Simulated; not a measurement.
What does this script print? It uses an electronic-structure code, Python API.

Contents of `ch6alfsi.xyz`:
```text
10

F    -2.01970   -1.34660   -1.49090
Si   -1.12150   -0.05610   -0.88630
C     0.15580   -0.76580    0.22710
Al    1.38960    0.71440    0.96630
H    -0.47000    0.65640   -2.01300
H    -1.96700    0.89340   -0.12820
H    -0.27310   -1.30560    1.08160
H     0.86460   -1.45410   -0.33900
H     1.39610    0.95990    2.58870
H     2.12840    1.65310   -0.00320
```

`ch6alfsi_field.py`:
```python
"""Dipole of CH6AlFSi in the field of point charges."""

import dft as az
import numpy as np

BASIS_SET = "def2-SVPD"
XC = "b3lyp"

molecule = az.Crystal.molecule_from_extxyz("ch6alfsi.xyz")

model = molecule.calculation()
model = model.basis(gaussian=BASIS_SET)
model = model.functional(XC).forces()
# charges +q and -q at -R and +R make a nearly even field 2 k q / R^2 at the centre
centre = np.mean([site.position_ang for site in molecule.cartesian_sites], axis=0)
field = 2 * 14.399645 * 2.0 / 30.0 ** 2


def dipole(axis, sign):
    arm = 30.0 * np.eye(3)[axis]
    pair = [{"charge": sign * 2.0, "position_ang": (centre - arm).tolist()}, {"charge": -sign * 2.0, "position_ang": (centre + arm).tolist()}]
    deck = model.input().set(az.key.basis.gaussian.point_charges, pair)
    return np.array(az.Session.from_dict(deck).plan().execute().report["charge_distribution"]["dipole_moment_e_ang"])


print(f"field {field:.4f} V/A")
alpha = np.array([(dipole(axis, 1) - dipole(axis, -1)) / (2 * field) * 14.399645 for axis in range(3)])
print("polarisability tensor (A^3)")
print(np.array2string(alpha, precision=3, suppress_small=True))
print(f"mean {np.trace(alpha) / 3:.3f} A^3 = {np.trace(alpha) / 3 / 0.14818471:.2f} bohr^3")
```

```console
$ python ch6alfsi_field.py
field 0.0640 V/A
polarisability tensor (A^3)
[[10.52   0.794  1.169]
 [ 0.793  9.667  0.384]
 [ 1.176  0.388 10.535]]
mean 10.241 A^3 = 69.11 bohr^3
```

Reading the output:
- The geometry is a force-field or estimated start, not a minimum of this method, and the basis set is short of its limit. The field of two point charges is only nearly even.
- b3lyp holds the VWN-RPA fit, as in Gaussian; the form of ORCA and Turbomole is b3lyp5.
- Hardware and time: 37 s on 1 thread of AMD EPYC 7B13 (Zen 3), with other jobs on the host, peak memory 0.38 GiB.
